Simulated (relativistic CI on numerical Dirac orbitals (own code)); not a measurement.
# Cl⁶⁺: one ion under different settings

How much do the settings matter for Cl⁶⁺? One ion, several inputs.

The numbers are computed with relativistic CI on numerical Dirac orbitals (own code) version 3 (Dirac-Coulomb-Breit CI, KLI orbitals optimised for each configuration, model QED (radiative potential, 1s self-energy scaled to tabulated hydrogen-like ionisation energies), numerical settings as typed), except any that are marked as measured or tabulated.

## (1) What is computed

| Property | Result |
| --- | --- |
| ion | Cl⁶⁺ (Cl VII) |
| nuclear charge | 17 |
| electrons | 11 |
| isotope | A = 35 |

## (2) Usual settings

Input settings:

```ini
atom Cl  Z=17  charge=6  electrons=11
nucleus A=35  rms_radius_fm=3.3654
hamiltonian dirac-coulomb  breit=on  qed=on  c_scale=1
orbitals kli  potential=per-configuration
slater_scale 1
correlation none
mixing on
grid step=0.0125 r_max=14.7
scf mixing=0.4 start=green max_iterations=150 tolerance=2e-08 node_fill=0.05
configurations
  [Ne] 3s
  [Ne] 3p
  [Ne] 3d
end
```

Launch:

```
$ python run_levels.py task.json out
```

One command runs all members of the session, one after another, from task.json.

The program writes no log. Results of the run, from its result record (rounded, main fields):

```text
{
  "status": "converged",
  "levels [i, E_cm, J2, conf, term, w_term, w_jj]": [
    [0, 0, 1, "3s", "2S", 1, 1],
    [1, 122868.35, 1, "3p", "2P*", 1, 1],
    [2, 124727.09, 3, "3p", "2P*", 1, 1],
    [3, 289900.71, 3, "3d", "2D", 1, 1],
    [4, 289949.27, 5, "3d", "2D", 1, 1]
  ],
  "total_energy [Ha]": -450.19468845,
  "n_levels_all": 5,
  "overlap": 5.90322e-13,
  "scf_iterations": [10, 10, 11],
  "orbital_energies [Ha]": {"1s": -105.5, "2s": -13.6332, "2p1/2": -11.4393, "2p3/2": -11.3757, "3s": -4.1713},
  "configurations [conf, odd, states, E_av_Ha, breit_Ha, qed_Ha]": [
    ["3s", 0, 2, -450.3723327, 0.1065, 0.07117],
    ["3p", 1, 6, -449.8064013, 0.1065, 0.07073],
    ["3d", 0, 10, -449.0502465, 0.1059, 0.07074]
  ],
  "scf_steps of the first configuration [iteration, E_Ha, residual, outer_eigenvalue_Ha]": [
    [1, -443.3992685, 2.02, -5.944],
    [2, -448.4780275, 1.05, -5.042],
    [3, -450.3566386, 0.0672, -4.223],
    [4, -450.3675631, 0.0539, -4.222],
    [5, -450.3723331, 0.000937, -4.171],
    [6, -450.3723329, 0.000291, -4.171],
    [7, -450.3723326, 1.46e-05, -4.171],
    [8, -450.3723327, 1.37e-06, -4.171],
    [9, -450.3723327, 2.85e-07, -4.171],
    [10, -450.3723327, 1.66e-09, -4.171]
  ]
}
```

Run time: 0.15 s. Hardware: 1 thread, shared host.

## (3) QED terms off

The settings differ from step 2 so:

```diff
@@ -2,3 +2,3 @@
 nucleus A=35  rms_radius_fm=3.3654
-hamiltonian dirac-coulomb  breit=on  qed=on  c_scale=1
+hamiltonian dirac-coulomb  breit=on  qed=off  c_scale=1
 orbitals kli  potential=per-configuration
```

Results of the run:

```text
{
  "status": "converged",
  "levels [i, E_cm, J2, conf, term, w_term]": [
    [0, 0, 1, "3s", "2S", 1],
    [1, 122969.6, 1, "3p", "2P*", 1],
    [2, 124823.34, 3, "3p", "2P*", 1],
    [3, 289995.85, 3, "3d", "2D", 1],
    [4, 290043.61, 5, "3d", "2D", 1]
  ],
  "total_energy [Ha]": -450.26586118,
  "n_levels_all": 5,
  "overlap": 5.90322e-13,
  "scf_iterations": [10, 10, 11],
  "orbital_energies [Ha]": {"1s": -105.5, "2s": -13.6332, "2p1/2": -11.4393, "2p3/2": -11.3757, "3s": -4.1713},
  "configurations [conf, odd, states, E_av_Ha, breit_Ha, qed_Ha]": [
    ["3s", 0, 2, -450.3723327, 0.1065, 0],
    ["3p", 1, 6, -449.8064013, 0.1065, 0],
    ["3d", 0, 10, -449.0502465, 0.1059, 0]
  ],
  "scf_steps of the first configuration [iteration, E_Ha, residual, outer_eigenvalue_Ha]": [
    [1, -443.3992685, 2.02, -5.944],
    [2, -448.4780275, 1.05, -5.042],
    [3, -450.3566386, 0.0672, -4.223],
    [4, -450.3675631, 0.0539, -4.222],
    [5, -450.3723331, 0.000937, -4.171],
    [6, -450.3723329, 0.000291, -4.171],
    [7, -450.3723326, 1.46e-05, -4.171],
    [8, -450.3723327, 1.37e-06, -4.171],
    [9, -450.3723327, 2.85e-07, -4.171],
    [10, -450.3723327, 1.66e-09, -4.171]
  ]
}
```

Run time: 0.081 s. Hardware: 1 thread, shared host.

## (4) Breit term off, potential mixing 0.1, grid step 0.04

Input settings:

```ini
atom Cl  Z=17  charge=6  electrons=11
nucleus A=35  rms_radius_fm=3.3654
hamiltonian dirac-coulomb  breit=off  qed=on  c_scale=1
orbitals kli  potential=per-configuration
slater_scale 1
correlation none
mixing on
grid step=0.04 r_max=14.7
scf mixing=0.1 start=green max_iterations=150 tolerance=2e-08 node_fill=0.05
configurations
  [Ne] 3s
  [Ne] 3p
  [Ne] 3d
end
```

Results of the run:

```text
{
  "status": "converged",
  "levels [i, E_cm, J2, conf, term, w_term]": [
    [0, 0, 1, "3s", "2S", 1],
    [1, 122811.04, 1, "3p", "2P*", 1],
    [2, 124755.98, 3, "3p", "2P*", 1],
    [3, 290017.09, 3, "3d", "2D", 1],
    [4, 290097.07, 5, "3d", "2D", 1]
  ],
  "total_energy [Ha]": -450.30104667,
  "n_levels_all": 5,
  "overlap": 1.95723e-09,
  "scf_iterations": [11, 12, 12],
  "orbital_energies [Ha]": {"1s": -105.5, "2s": -13.6331, "2p1/2": -11.4393, "2p3/2": -11.3757, "3s": -4.17129},
  "configurations [conf, odd, states, E_av_Ha, breit_Ha, qed_Ha]": [
    ["3s", 0, 2, -450.3722204, 0, 0.07117],
    ["3p", 1, 6, -449.8062892, 0, 0.07073],
    ["3d", 0, 10, -449.0501346, 0, 0.07074]
  ],
  "scf_steps of the first configuration [iteration, E_Ha, residual, outer_eigenvalue_Ha]": [
    [1, -443.3991575, 2.02, -5.944],
    [2, -444.9008707, 1.78, -5.702],
    [3, -450.3232454, 0.125, -4.242],
    [4, -450.3630673, 0.0991, -4.33],
    [5, -450.3722139, 0.00536, -4.164],
    [6, -450.3722132, 0.000748, -4.172],
    [7, -450.3722199, 9.42e-05, -4.171],
    [8, -450.3722202, 3.83e-05, -4.171],
    [9, -450.3722204, 1.21e-06, -4.171],
    [10, -450.3722204, 5.23e-07, -4.171],
    [11, -450.3722204, 1.02e-08, -4.171]
  ]
}
```

It took 0.053 s on 1 thread, shared host.

## (5) Iteration limit 30

Input settings:

```ini
atom Cl  Z=17  charge=6  electrons=11
nucleus A=35  rms_radius_fm=3.3654
hamiltonian dirac-coulomb  breit=on  qed=on  c_scale=1
orbitals kli  potential=per-configuration
slater_scale 1
correlation none
mixing on
grid step=0.0125 r_max=14.7
scf mixing=0.4 start=green max_iterations=30 tolerance=2e-08 node_fill=0.05
configurations
  [Ne] 3s
  [Ne] 3p
  [Ne] 3d
end
```

Results of the run:

```text
{
  "status": "converged",
  "levels [i, E_cm, J2, conf, term, w_term]": [
    [0, 0, 1, "3s", "2S", 1],
    [1, 122868.35, 1, "3p", "2P*", 1],
    [2, 124727.09, 3, "3p", "2P*", 1],
    [3, 289900.71, 3, "3d", "2D", 1],
    [4, 289949.27, 5, "3d", "2D", 1]
  ],
  "total_energy [Ha]": -450.19468845,
  "n_levels_all": 5,
  "overlap": 5.90322e-13,
  "scf_iterations": [10, 10, 11],
  "orbital_energies [Ha]": {"1s": -105.5, "2s": -13.6332, "2p1/2": -11.4393, "2p3/2": -11.3757, "3s": -4.1713},
  "configurations [conf, odd, states, E_av_Ha, breit_Ha, qed_Ha]": [
    ["3s", 0, 2, -450.3723327, 0.1065, 0.07117],
    ["3p", 1, 6, -449.8064013, 0.1065, 0.07073],
    ["3d", 0, 10, -449.0502465, 0.1059, 0.07074]
  ],
  "scf_steps of the first configuration [iteration, E_Ha, residual, outer_eigenvalue_Ha]": [
    [1, -443.3992685, 2.02, -5.944],
    [2, -448.4780275, 1.05, -5.042],
    [3, -450.3566386, 0.0672, -4.223],
    [4, -450.3675631, 0.0539, -4.222],
    [5, -450.3723331, 0.000937, -4.171],
    [6, -450.3723329, 0.000291, -4.171],
    [7, -450.3723326, 1.46e-05, -4.171],
    [8, -450.3723327, 1.37e-06, -4.171],
    [9, -450.3723327, 2.85e-07, -4.171],
    [10, -450.3723327, 1.66e-09, -4.171]
  ]
}
```

It took 0.12 s on 1 thread, shared host.

## (6) Nuclear radius 4.375

Input settings:

```ini
atom Cl  Z=17  charge=6  electrons=11
nucleus A=35  rms_radius_fm=4.3750
hamiltonian dirac-coulomb  breit=on  qed=on  c_scale=1
orbitals kli  potential=per-configuration
slater_scale 1
correlation none
mixing on
grid step=0.0125 r_max=14.7
scf mixing=0.4 start=green max_iterations=150 tolerance=2e-08 node_fill=0.05
configurations
  [Ne] 3s
  [Ne] 3p
  [Ne] 3d
end
```

Results of the run:

```text
{
  "status": "converged",
  "levels [i, E_cm, J2, conf, term, w_term]": [
    [0, 0, 1, "3s", "2S", 1],
    [1, 122867.92, 1, "3p", "2P*", 1],
    [2, 124726.65, 3, "3p", "2P*", 1],
    [3, 289900.32, 3, "3d", "2D", 1],
    [4, 289948.88, 5, "3d", "2D", 1]
  ],
  "total_energy [Ha]": -450.19436902,
  "n_levels_all": 5,
  "overlap": 5.9074e-13,
  "scf_iterations": [10, 10, 11],
  "orbital_energies [Ha]": {"1s": -105.5, "2s": -13.6331, "2p1/2": -11.4393, "2p3/2": -11.3757, "3s": -4.1713},
  "configurations [conf, odd, states, E_av_Ha, breit_Ha, qed_Ha]": [
    ["3s", 0, 2, -450.3720116, 0.1065, 0.07117],
    ["3p", 1, 6, -449.8060822, 0.1065, 0.07073],
    ["3d", 0, 10, -449.0499271, 0.1059, 0.07074]
  ],
  "scf_steps of the first configuration [iteration, E_Ha, residual, outer_eigenvalue_Ha]": [
    [1, -443.3989527, 2.02, -5.944],
    [2, -448.4777077, 1.05, -5.042],
    [3, -450.3563175, 0.0672, -4.223],
    [4, -450.367242, 0.0539, -4.222],
    [5, -450.372012, 0.000937, -4.171],
    [6, -450.3720117, 0.000291, -4.171],
    [7, -450.3720115, 1.46e-05, -4.171],
    [8, -450.3720116, 1.37e-06, -4.171],
    [9, -450.3720116, 2.85e-07, -4.171],
    [10, -450.3720116, 1.66e-09, -4.171]
  ]
}
```

Run time: 0.12 s. Hardware: 1 thread, shared host.

The changed nuclear radius is not that of the isotope named.

## (7) Speed-of-light factor 0.4

Input settings:

```ini
atom Cl  Z=17  charge=6  electrons=11
nucleus A=35  rms_radius_fm=3.3654
hamiltonian dirac-coulomb  breit=on  qed=on  c_scale=0.4
orbitals kli  potential=per-configuration
slater_scale 1
correlation none
mixing on
grid step=0.0125 r_max=14.7
scf mixing=0.4 start=green max_iterations=89 tolerance=2e-08 node_fill=0.05
configurations
  [Ne] 3s
  [Ne] 3p
  [Ne] 3d
end
```

Results of the run:

```text
{
  "status": "converged",
  "levels [i, E_cm, J2, conf, term, w_term]": [
    [0, 0, 1, "3s", "2S", 1],
    [1, 128370.06, 1, "3p", "2P*", 1],
    [2, 140406.02, 3, "3p", "2P*", 1],
    [3, 305429.61, 3, "3d", "2D", 1],
    [4, 305711.09, 5, "3d", "2D", 1]
  ],
  "total_energy [Ha]": -457.5570647,
  "n_levels_all": 5,
  "overlap": 5.68404e-13,
  "scf_iterations": [10, 10, 11],
  "orbital_energies [Ha]": {"1s": -107.634, "2s": -14.0127, "2p1/2": -11.7058, "2p3/2": -11.2918, "3s": -4.2437},
  "configurations [conf, odd, states, E_av_Ha, breit_Ha, qed_Ha]": [
    ["3s", 0, 2, -458.3422218, 0.6805, 0.1047],
    ["3p", 1, 6, -457.7199667, 0.6804, 0.104],
    ["3d", 0, 10, -456.9451586, 0.6765, 0.104]
  ],
  "scf_steps of the first configuration [iteration, E_Ha, residual, outer_eigenvalue_Ha]": [
    [1, -450.7419803, 2.12, -6.126],
    [2, -456.293543, 1.1, -5.163],
    [3, -458.3245353, 0.0719, -4.298],
    [4, -458.3368282, 0.0575, -4.298],
    [5, -458.342222, 0.000977, -4.243],
    [6, -458.3422221, 0.000315, -4.244],
    [7, -458.3422216, 1.55e-05, -4.244],
    [8, -458.3422218, 1.5e-06, -4.244],
    [9, -458.3422218, 3.43e-07, -4.244],
    [10, -458.3422218, 2.02e-09, -4.244]
  ]
}
```

Wall time 0.12 s (1 thread, shared host).

A bad setting: its result is shown only for the comparison.

A changed speed of light describes a fictitious ion. The QED potentials keep the true α.

## (8) Comparison

| setting | total energy less usual (Ha) | largest shift of a level among the lowest eight of both runs, same label and place (cm⁻¹) | SCF iterations | time | lowest level | kind of change |
| --- | --- | --- | --- | --- | --- | --- |
| usual | 0 | 0 | 31 | 0.15 s | 3s 2S1/2 | - |
| QED terms off | -0.0712 | 101 | 31 | 0.081 s | 3s 2S1/2 | model term |
| Breit term off, potential mixing 0.1, grid step 0.04 | -0.106 | 148 | 35 | 0.053 s | 3s 2S1/2 | model term |
| iteration limit 30 | 0 | 0 | 31 | 0.12 s | 3s 2S1/2 | numerical |
| nuclear radius 4.375 | 0.000319 | 0.431 | 31 | 0.12 s | 3s 2S1/2 | unphysical constant |
| speed-of-light factor 0.4 | -7.36 | 15800 | 31 | 0.12 s | 3s 2S1/2 | unsound |

## (9) Results

| quantity | value |
| --- | --- |
| lowest level, usual settings | 3s 2S1/2 |
| total energy | -450.1947 Ha |
| first excitation | 122868 cm⁻¹ |

**Reading.** Among the runs whose levels can be followed, they move most under «speed-of-light factor 0.4» (unsound), by up to 15800 cm⁻¹. No visible change in the result comes from «iteration limit 30». Only the listed configurations are in the model.
